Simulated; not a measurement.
# Y6Zr26O61 defect cell: relaxing the atoms and nudged elastic band

The task, for Y6Zr26O61 defect cell: 2 runs in a chain (relaxing the atoms and nudged elastic band).

Computed with an electronic-structure code (DFT PBE, scalar-relativistic, plane waves, PAW, unless a step's input says otherwise).

**1. The system as given**

It takes space group P1 (No. 1, triclinic). Conventional cell: a = 10.280 Å, b = 10.280 Å, c = 10.280 Å, α = 90.00°, β = 90.00°, γ = 90.00°. Y (site symmetry 1) has 6 O at 2.17 to 2.40 Å as nearest neighbours. Zr (site symmetry 1) is surrounded by 6 O at 2.10 to 2.43 Å. Zr (site symmetry 1) is surrounded by 7 O at 2.12 to 2.41 Å. Zr (site symmetry 1) has 7 O at 2.08 to 2.22 Å as nearest neighbours. Around Zr (site symmetry 1) lie 8 O at 2.10 to 2.31 Å. Around Zr (site symmetry 1) lie 7 O at 2.07 to 2.24 Å. Around Zr (site symmetry 1) lie 7 O at 2.06 to 2.27 Å. Y (site symmetry 1) has 8 O at 2.25 to 2.47 Å as nearest neighbours. Only part of the 93 independent sites is listed.

Coordinates:

```
Y Zr O
1.0
    10.28000    0.00000    0.00000
     0.00000   10.28000    0.00000
     0.00000    0.00000   10.28000
Y Zr O
6 26 61
Direct
  0.50083 0.00668 0.00707
  0.24063 0.00252 0.24921
  0.74545 0.24760 0.49790
  0.24892 0.74810 0.99351
  0.73216 0.50811 0.74326
  0.50335 0.75630 0.75680
  0.72758 0.26521 0.98130
  0.73562 0.99041 0.25698
  0.01117 0.99880 0.97980
  0.24091 0.25584 0.00253
  0.51183 0.52581 0.02597
  0.76279 0.78300 0.99327
  0.50089 0.26018 0.23927
  0.76751 0.49294 0.24655
  0.48810 0.00709 0.49462
  0.74780 0.01219 0.75096
  0.98828 0.51289 0.99955
  0.01527 0.26891 0.26343
  0.26048 0.50133 0.24862
  0.48692 0.76624 0.24502
  0.99470 0.01282 0.48386
  0.24538 0.23863 0.50839
  0.49667 0.48556 0.50008
  0.77388 0.76116 0.50940
  0.26847 0.01261 0.76143
  0.47689 0.26976 0.76003
  0.01153 0.74338 0.25755
  0.99279 0.49411 0.51508
  0.27041 0.74149 0.49040
  0.98381 0.26525 0.76865
  0.25484 0.51479 0.74215
  0.99611 0.73981 0.75501
  0.87500 0.12500 0.12500
  0.88353 0.37318 0.12294
  0.87150 0.12010 0.35149
  0.09053 0.12955 0.11164
  0.38452 0.38724 0.09834
  0.61003 0.61007 0.19123
  0.85941 0.93629 0.10182
  0.36467 0.12540 0.39686
  0.87784 0.61908 0.38585
  0.64018 0.08438 0.59747
  0.87311 0.37928 0.62167
  0.87280 0.13344 0.90570
  0.11207 0.60694 0.12117
  0.37309 0.87965 0.12541
  0.13179 0.38641 0.40547
  0.39962 0.62494 0.38207
  0.62391 0.86476 0.39196
  0.14767 0.08397 0.60323
  0.36142 0.38072 0.60698
  0.63341 0.61604 0.56231
  0.92833 0.86748 0.60411
  0.37149 0.13211 0.88953
  0.58871 0.39139 0.88826
  0.87958 0.63983 0.88843
  0.12133 0.87488 0.40270
  0.12745 0.64658 0.61136
  0.36023 0.88329 0.61583
  0.08618 0.36189 0.92202
  0.38089 0.60638 0.88047
  0.64136 0.90306 0.88824
  0.12701 0.87872 0.84493
  0.88727 0.37721 0.37268
  0.14717 0.63492 0.35745
  0.11636 0.37384 0.65767
  0.38036 0.37166 0.35512
  0.63197 0.39963 0.37469
  0.87266 0.86995 0.35652
  0.11765 0.14137 0.37182
  0.60623 0.36165 0.63230
  0.87758 0.62813 0.63650
  0.85092 0.38265 0.86870
  0.11990 0.61202 0.86062
  0.15338 0.36113 0.16072
  0.37462 0.87359 0.37221
  0.60453 0.12359 0.35252
  0.37806 0.62479 0.62723
  0.67337 0.84804 0.65496
  0.89132 0.12567 0.63841
  0.32482 0.36126 0.84823
  0.63164 0.64665 0.90673
  0.88233 0.87983 0.85689
  0.12625 0.13000 0.85681
  0.63476 0.37750 0.12736
  0.86289 0.64743 0.13622
  0.10397 0.86592 0.12272
  0.38963 0.13286 0.63967
  0.37804 0.88090 0.86923
  0.62787 0.15291 0.84332
  0.36943 0.63360 0.13649
  0.62769 0.86068 0.13773
  0.37147 0.14533 0.14147
```

**2. Relaxing the atoms: Y6Zr26O61 defect cell, no spin**

Input file input.yaml:

```yaml
crystal:
  lattice:
    - [10.28, 0.0, 0.0]
    - [0.0, 10.28, 0.0]
    - [0.0, 0.0, 10.28]
  atoms:
    - { symbol: "Y", position: [0.500831, 0.006679, 0.007071] }
    - { symbol: Zr, position: [0.727577, 0.265212, 0.981297] }
    - { symbol: Zr, position: [0.735624, 0.990408, 0.256983] }
    - { symbol: Zr, position: [0.011166, 0.998798, 0.979803] }
    - { symbol: Zr, position: [0.240912, 0.25584, 0.002532] }
    - { symbol: Zr, position: [0.511827, 0.525812, 0.025973] }
    - { symbol: Zr, position: [0.762791, 0.783005, 0.99327] }
    - { symbol: "Y", position: [0.240633, 0.002523, 0.249207] }
    - { symbol: Zr, position: [0.500891, 0.260183, 0.23927] }
    - { symbol: Zr, position: [0.76751, 0.492937, 0.246549] }
    - { symbol: Zr, position: [0.488098, 0.007088, 0.494617] }
    - { symbol: "Y", position: [0.745452, 0.247601, 0.497904] }
    - { symbol: Zr, position: [0.747802, 0.012186, 0.750956] }
    - { symbol: Zr, position: [0.98828, 0.512885, 0.999547] }
    - { symbol: "Y", position: [0.248921, 0.7481, 0.993514] }
    - { symbol: Zr, position: [0.015265, 0.268907, 0.263426] }
    - { symbol: Zr, position: [0.260476, 0.501327, 0.248616] }
    - { symbol: Zr, position: [0.486917, 0.766241, 0.245025] }
    - { symbol: Zr, position: [0.9947, 0.012821, 0.483857] }
    - { symbol: Zr, position: [0.245375, 0.238632, 0.508387] }
    - { symbol: Zr, position: [0.496669, 0.485557, 0.500078] }
    - { symbol: Zr, position: [0.773878, 0.761161, 0.509405] }
    - { symbol: Zr, position: [0.268466, 0.012613, 0.761434] }
    - { symbol: Zr, position: [0.476893, 0.269763, 0.760027] }
    - { symbol: "Y", position: [0.732155, 0.508105, 0.743263] }
    - { symbol: Zr, position: [0.011529, 0.743382, 0.257554] }
    - { symbol: Zr, position: [0.992788, 0.494113, 0.515079] }
    - { symbol: Zr, position: [0.270408, 0.741493, 0.490397] }
    - { symbol: Zr, position: [0.98381, 0.265251, 0.768652] }
    - { symbol: Zr, position: [0.254837, 0.514787, 0.742151] }
    - { symbol: "Y", position: [0.50335, 0.756296, 0.756802] }
    - { symbol: Zr, position: [0.996109, 0.739814, 0.755014] }
    - { symbol: O, position: [0.875, 0.125, 0.125] }
    - { symbol: O, position: [0.883527, 0.37318, 0.122937] }
    - { symbol: O, position: [0.871495, 0.120103, 0.351487] }
    - { symbol: O, position: [0.09053, 0.129551, 0.111639] }
    - { symbol: O, position: [0.384518, 0.38724, 0.09834] }
    - { symbol: O, position: [0.610031, 0.610068, 0.191229] }
    - { symbol: O, position: [0.859412, 0.936291, 0.101815] }
    - { symbol: O, position: [0.36467, 0.125398, 0.396863] }
    - { symbol: O, position: [0.877842, 0.619076, 0.385846] }
    - { symbol: O, position: [0.640181, 0.084384, 0.597475] }
    - { symbol: O, position: [0.873114, 0.379278, 0.621674] }
    - { symbol: O, position: [0.872799, 0.133436, 0.905698] }
    - { symbol: O, position: [0.112069, 0.606937, 0.121166] }
    - { symbol: O, position: [0.373089, 0.879645, 0.125407] }
    - { symbol: O, position: [0.13179, 0.386414, 0.405471] }
    - { symbol: O, position: [0.399623, 0.624941, 0.38207] }
    - { symbol: O, position: [0.623907, 0.864763, 0.39196] }
    - { symbol: O, position: [0.147674, 0.083971, 0.603232] }
    - { symbol: O, position: [0.361421, 0.380719, 0.606979] }
    - { symbol: O, position: [0.633412, 0.616039, 0.562312] }
    - { symbol: O, position: [0.928328, 0.867484, 0.604115] }
    - { symbol: O, position: [0.371491, 0.132112, 0.889533] }
    - { symbol: O, position: [0.588715, 0.391386, 0.888257] }
    - { symbol: O, position: [0.879579, 0.639834, 0.88843] }
    - { symbol: O, position: [0.121327, 0.874881, 0.402701] }
    - { symbol: O, position: [0.127445, 0.646576, 0.611363] }
    - { symbol: O, position: [0.360233, 0.883286, 0.615828] }
    - { symbol: O, position: [0.086183, 0.361887, 0.922015] }
    - { symbol: O, position: [0.380889, 0.60638, 0.880473] }
    - { symbol: O, position: [0.641361, 0.903062, 0.888244] }
    - { symbol: O, position: [0.127005, 0.878723, 0.844935] }
    - { symbol: O, position: [0.887274, 0.377214, 0.372682] }
    - { symbol: O, position: [0.147174, 0.634923, 0.357454] }
    - { symbol: O, position: [0.116363, 0.373838, 0.657673] }
    - { symbol: O, position: [0.380361, 0.371655, 0.355117] }
    - { symbol: O, position: [0.631969, 0.39963, 0.37469] }
    - { symbol: O, position: [0.872663, 0.869954, 0.356525] }
    - { symbol: O, position: [0.117647, 0.141373, 0.371824] }
    - { symbol: O, position: [0.606228, 0.361646, 0.632295] }
    - { symbol: O, position: [0.877582, 0.628131, 0.636498] }
    - { symbol: O, position: [0.850923, 0.382646, 0.8687] }
    - { symbol: O, position: [0.119895, 0.612021, 0.860618] }
    - { symbol: O, position: [0.153383, 0.361129, 0.160721] }
    - { symbol: O, position: [0.374618, 0.873594, 0.372205] }
    - { symbol: O, position: [0.604529, 0.123587, 0.352516] }
    - { symbol: O, position: [0.378061, 0.62479, 0.627235] }
    - { symbol: O, position: [0.673367, 0.848036, 0.654961] }
    - { symbol: O, position: [0.891317, 0.125674, 0.638415] }
    - { symbol: O, position: [0.324818, 0.361257, 0.848227] }
    - { symbol: O, position: [0.63164, 0.64665, 0.906732] }
    - { symbol: O, position: [0.882333, 0.879833, 0.85689] }
    - { symbol: O, position: [0.12625, 0.130001, 0.856806] }
    - { symbol: O, position: [0.63476, 0.377503, 0.127361] }
    - { symbol: O, position: [0.862886, 0.647431, 0.136223] }
    - { symbol: O, position: [0.103975, 0.865919, 0.12272] }
    - { symbol: O, position: [0.389628, 0.132858, 0.639668] }
    - { symbol: O, position: [0.378044, 0.880899, 0.869235] }
    - { symbol: O, position: [0.62787, 0.152915, 0.843318] }
    - { symbol: O, position: [0.369427, 0.633597, 0.136489] }
    - { symbol: O, position: [0.627687, 0.860681, 0.137729] }
    - { symbol: O, position: [0.371472, 0.145325, 0.141473] }
scf:
  occupations: { method: gaussian, width: 0.02 }
output:
  forces: true
  stress: false
  eigenvalues: true
hamiltonian:
  xc: pbe
kpoints:
  mp_grid: { grid: [1, 1, 1] }
relax:
  f_tol: 0.03
  adjacent_minimum: "off"
```

Command:

```sh
> dft run input.yaml --threads 8 --pin off --max-ram 16384MiB --backend cpu --events-out ev --progress --plain --runs-dir out
```

Log:

```text
Warning: RAYON_NUM_THREADS=8 ignored (pool sized by the plan → 8); use --threads N
Engine: dft, aarch64-unknown-linux-gnu
Pseudopotentials: kind: paw
Pseudopotential: Y, paw, valence charge 11, recommended cutoff 420 eV (normal), Y.paw
Pseudopotential: Zr, paw, valence charge 12, recommended cutoff 420 eV (normal), Zr.paw
Pseudopotential: O, paw, valence charge 6, recommended cutoff 420 eV (normal), O.paw
Functional definition: PBE
  parameter kappa = 0.804
  parameter beta = 0.06672455060314922
  exchange = pbe_x(kappa = kappa, mu = beta*pi^2/3)
  correlation = pbe_c(beta = beta)
Crystal: 93 atoms, lattice volume = 1086.374 Å³
Basis set: ecut = 420 eV, 21247 PW (Γ), exchange–correlation on 144×144×144 points (8 copies of the dense FFT grid, shifted against one another)
Bands: 465, of which v1, the nominal top of the filled ones, is band 372 counted from 1 (371 counted from 0)
Symmetry: 1 space group operations
Space group: P1 (ITA 1), of the structure as read, at distance tolerance 1.0e-4 Å
k-points: 1
Non-local potential: Y, projectors of the file, l = 0: 3, l = 1: 2, l = 2: 2, l = 3: 1
Non-local potential: Zr, projectors of the file, l = 0: 3, l = 1: 2, l = 2: 2, l = 3: 2
Non-local potential: O, projectors of the file, l = 0: 2, l = 1: 2, l = 2: 1
PAW form: soft (Blöchl's): semilocal exchange-correlation on the pseudo side does not see the compensation charge
PAW one-centre angular grid: Y, 590 points (default); XC on 64 Gauss nodes
PAW one-centre angular grid: Zr, 590 points (default); XC on 64 Gauss nodes
PAW one-centre angular grid: O, 110 points (default); XC on 64 Gauss nodes
Initial density: superposition of atomic densities (neutral atoms: chi_scale 0, normalization atom), corrected by the library's trained network
Initial wavefunctions: pseudopotential atomic-orbital guess
Functional: x = pbe(κ = 0.804, μ = 0.2195149727645171), c = pbe(β = 0.06672455060314922)
SCF iter   1: F=—  HF=-166642.639946 eV  |F-HF|=—  |Δ(HF+E_count)|=         —  Δρ=1.07e-2  dr2=2.47e0  ethr=1.77e-3  ⟨swp⟩=5.0  Hψ=1665  notcnv=0  defer=68
preconditioner: auto → Resta (q_TF=auto, 2.561 Å⁻¹)  ε∞=4.1  [insulator: Δε(μ)=0.534 eV  Ē_g=16.563 eV  σ=0.020 eV  W_gap=1.00  n_scr=304 (ndim 8)  ℏωp=29.4 eV  f_vac=0.021  D(μ)=0.00/eV (n_scr^D=0)  ε∞_Penn≈4.1]
SCF iter   2: F=—  HF=-166643.461044 eV  |F-HF|=—  |Δ(HF+E_count)|=   8.21e-1  Δρ=3.16e-2  dr2=1.74e1  ethr=3.32e-4  ⟨swp⟩=3.0  Hψ=726  notcnv=0  defer=88  recentre
SCF iter   3: F=—  HF=-166642.463759 eV  |F-HF|=—  |Δ(HF+E_count)|=   9.97e-1  Δρ=8.53e-3  dr2=1.51e0  ethr=3.32e-4  ⟨swp⟩=3.0  Hψ=725  notcnv=0  defer=87
SCF iter   4: F=—  HF=-166642.336450 eV  |F-HF|=—  |Δ(HF+E_count)|=   1.27e-1  Δρ=6.16e-3  dr2=7.23e-1  ethr=2.03e-4  ⟨swp⟩=2.0  Hψ=539  notcnv=0  defer=88
SCF iter   5: F=—  HF=-166642.485411 eV  |F-HF|=—  |Δ(HF+E_count)|=   1.49e-1  Δρ=2.57e-2  dr2=1.12e1  ethr=9.72e-5  ⟨swp⟩=3.0  Hψ=386  notcnv=0  defer=88  recentre
SCF iter   6: F=—  HF=-166642.481035 eV  |F-HF|=—  |Δ(HF+E_count)|=   4.38e-3  Δρ=2.52e-2  dr2=1.08e1  ethr=9.72e-5  ⟨swp⟩=3.0  Hψ=387  notcnv=0  defer=88
SCF iter   7: F=—  HF=-166642.305841 eV  |F-HF|=—  |Δ(HF+E_count)|=   1.75e-1  Δρ=6.94e-3  dr2=8.45e-1  ethr=9.72e-5  ⟨swp⟩=1.0  Hψ=535  notcnv=0  defer=88
SCF iter   8: F=—  HF=-166642.307486 eV  |F-HF|=—  |Δ(HF+E_count)|=   1.65e-3  Δρ=5.31e-3  dr2=4.81e-1  ethr=9.72e-5  ⟨swp⟩=1.0  Hψ=377  notcnv=0  defer=88
SCF iter   9: F=—  HF=-166642.301680 eV  |F-HF|=—  |Δ(HF+E_count)|=   5.81e-3  Δρ=1.54e-3  dr2=3.95e-2  ethr=6.47e-5  ⟨swp⟩=1.0  Hψ=377  notcnv=0  defer=88
SCF iter  10: F=—  HF=-166642.301759 eV  |F-HF|=—  |Δ(HF+E_count)|=   7.94e-5  Δρ=1.82e-3  dr2=5.78e-2  ethr=5.32e-6  ⟨swp⟩=1.0  Hψ=377  notcnv=0  defer=88
SCF iter  11: F=—  HF=-166642.301416 eV  |F-HF|=—  |Δ(HF+E_count)|=   3.44e-4  Δρ=5.63e-5  dr2=2.76e-5  ethr=5.32e-6  ⟨swp⟩=1.0  Hψ=377  notcnv=0  defer=88
SCF iter  12: F=—  HF=-166642.303502 eV  |F-HF|=—  |Δ(HF+E_count)|=   2.09e-3  Δρ=9.33e-5  dr2=1.40e-4  ethr=3.02e-9  ⟨swp⟩=16.0  Hψ=2100  notcnv=0
[... 175 lines left out ...]
    - { symbol: O, position: [0.8643582124216307, 0.6133697703590495, 0.3762977845224428] }
    - { symbol: O, position: [0.6217651252720431, 0.12354613589757896, 0.6278218860110184] }
    - { symbol: O, position: [0.8752527281287996, 0.3876779620438271, 0.6095109242530722] }
    - { symbol: O, position: [0.8748441647399067, 0.11659968973550366, 0.8698984301302796] }
    - { symbol: O, position: [0.11098779788641407, 0.600869896128357, 0.11439227747187468] }
    - { symbol: O, position: [0.3712941821604921, 0.8756974508164046, 0.12958220178158147] }
    - { symbol: O, position: [0.15112737869158824, 0.4328800288280771, 0.4240659972942849] }
    - { symbol: O, position: [0.40237656492297885, 0.6264073956465988, 0.37840978670645614] }
    - { symbol: O, position: [0.6588557397004311, 0.8087039050756856, 0.34764026918405266] }
    - { symbol: O, position: [0.12859537096327134, 0.11233624989328243, 0.6236976197140212] }
    - { symbol: O, position: [0.36531117638426486, 0.37915731996340957, 0.6271214189654155] }
    - { symbol: O, position: [0.6207086798629491, 0.6281854133641513, 0.5864163278573781] }
    - { symbol: O, position: [0.8924471248241893, 0.8890090402527047, 0.6234681656509865] }
    - { symbol: O, position: [0.3653103213577668, 0.13677003750730074, 0.888801406371438] }
    - { symbol: O, position: [0.6268424183277075, 0.3859998012829738, 0.9035956418597066] }
    - { symbol: O, position: [0.8759694648606527, 0.6304319361305536, 0.8786484913335714] }
    - { symbol: O, position: [0.1492703878238566, 0.909665769396007, 0.4341371897880227] }
    - { symbol: O, position: [0.1048737177922189, 0.673493701407417, 0.5942324245373203] }
    - { symbol: O, position: [0.3488198797803599, 0.8913845138646391, 0.6194780932628303] }
    - { symbol: O, position: [0.14230232980644975, 0.39421195104395845, 0.9199485998854248] }
    - { symbol: O, position: [0.3745656800850117, 0.6187185539084905, 0.8787591636587868] }
    - { symbol: O, position: [0.6296041772599267, 0.8877114393530996, 0.8596320723897116] }
    - { symbol: O, position: [0.10964964511637963, 0.8938537805497117, 0.8461710300771932] }
    - { symbol: O, position: [0.8937339632542823, 0.3681055610295796, 0.35721765649911946] }
    - { symbol: O, position: [0.1510711777854595, 0.6703455116650684, 0.33746052945145083] }
    - { symbol: O, position: [0.11922332858418787, 0.37693893386177374, 0.6597314187736222] }
    - { symbol: O, position: [0.3755852706088858, 0.37371509947059295, 0.3760142131652197] }
    - { symbol: O, position: [0.6265228415911642, 0.4134818340848138, 0.3800513838549393] }
    - { symbol: O, position: [0.8977546618976057, 0.8678769347011777, 0.372319722929931] }
    - { symbol: O, position: [0.1077044252040588, 0.16525864459477965, 0.3791243980598558] }
    - { symbol: O, position: [0.6078899172813429, 0.37258136211647186, 0.6387319104410778] }
    - { symbol: O, position: [0.8689077347267458, 0.6376911474289584, 0.6315084517419725] }
    - { symbol: O, position: [0.8837205153755391, 0.36739673808371903, 0.861876221715824] }
    - { symbol: O, position: [0.11920946763405674, 0.62706273876383, 0.8493190927681292] }
    - { symbol: O, position: [0.14820969753718777, 0.349055964447794, 0.1782027893434466] }
    - { symbol: O, position: [0.404961144630797, 0.8769459260944766, 0.3779180970086305] }
    - { symbol: O, position: [0.6093778581623898, 0.09934359611172074, 0.3469370583513687] }
    - { symbol: O, position: [0.3568013721986713, 0.6224934449595089, 0.626752903732072] }
    - { symbol: O, position: [0.6329435862748852, 0.8843121451208051, 0.602140060697716] }
    - { symbol: O, position: [0.877933465000822, 0.1359322103835273, 0.6233748361503951] }
    - { symbol: O, position: [0.3802493658981744, 0.37618101486366806, 0.8740368615541035] }
    - { symbol: O, position: [0.6214293708997628, 0.6395588796639051, 0.8870516918690546] }
    - { symbol: O, position: [0.8679429293335466, 0.8708787078177347, 0.8739780145540587] }
    - { symbol: O, position: [0.12157022594475973, 0.14487522650357343, 0.8743943913115674] }
    - { symbol: O, position: [0.6546866817109263, 0.3078149197933245, 0.15297230169240356] }
    - { symbol: O, position: [0.8614491214466806, 0.627072529872887, 0.12203651232161387] }
    - { symbol: O, position: [0.10859747727987064, 0.8674342943285269, 0.12755569684478157] }
    - { symbol: O, position: [0.37942792789375546, 0.13725614531874275, 0.6448250514548008] }
    - { symbol: O, position: [0.3652217676700797, 0.8840283057463754, 0.8686192741439869] }
    - { symbol: O, position: [0.6284212809832554, 0.13869856081466467, 0.8810962438472788] }
    - { symbol: O, position: [0.3671800347941689, 0.6295266126447422, 0.1296179330613924] }
    - { symbol: O, position: [0.626149094203477, 0.8801908463041036, 0.11824931550523751] }
    - { symbol: O, position: [0.3900526128605718, 0.1382307346624059, 0.14185865748848597] }
```

Run time: 5.6 min. Hardware: 8 threads of Arm Neoverse N1, shared host; peak memory 1.8 GiB.

Step by step:

| step | E - E(step 1) (eV/cell) | largest force component (eV/Å) |
| --- | --- | --- |
| 1 | 0.0000 | 4.3088 |
| 2 | -4.0887 | 2.6863 |
| 3 | -5.7897 | 1.1891 |
| 4 | -6.6694 | 0.5748 |
| 5 | -7.1491 | 0.2592 |
| 6 | -7.3319 | 0.1326 |
| 7 | -7.3763 | 0.1664 |
| 8 | -7.3555 | 0.4114 |
| 9 | -7.4191 | 0.0953 |
| 10 | -7.4393 | 0.1357 |
| 11 | -7.4719 | 0.0727 |
| 12 | -7.5015 | 0.0929 |
| 13 | -7.5013 | 0.3481 |
| 14 | -7.5252 | 0.0677 |
| 15 | -7.5513 | 0.0719 |
| 16 | -7.5678 | 0.2674 |
| 17 | -7.6463 | 0.1318 |
| 18 | -7.6630 | 0.0697 |
| 19 | -7.6654 | 0.0222 |
| 20 | -7.6654 | 0.0221 |

Step 1 is the start. Steps 8, 13 were tried and not accepted.

[end of part 1 of 3]
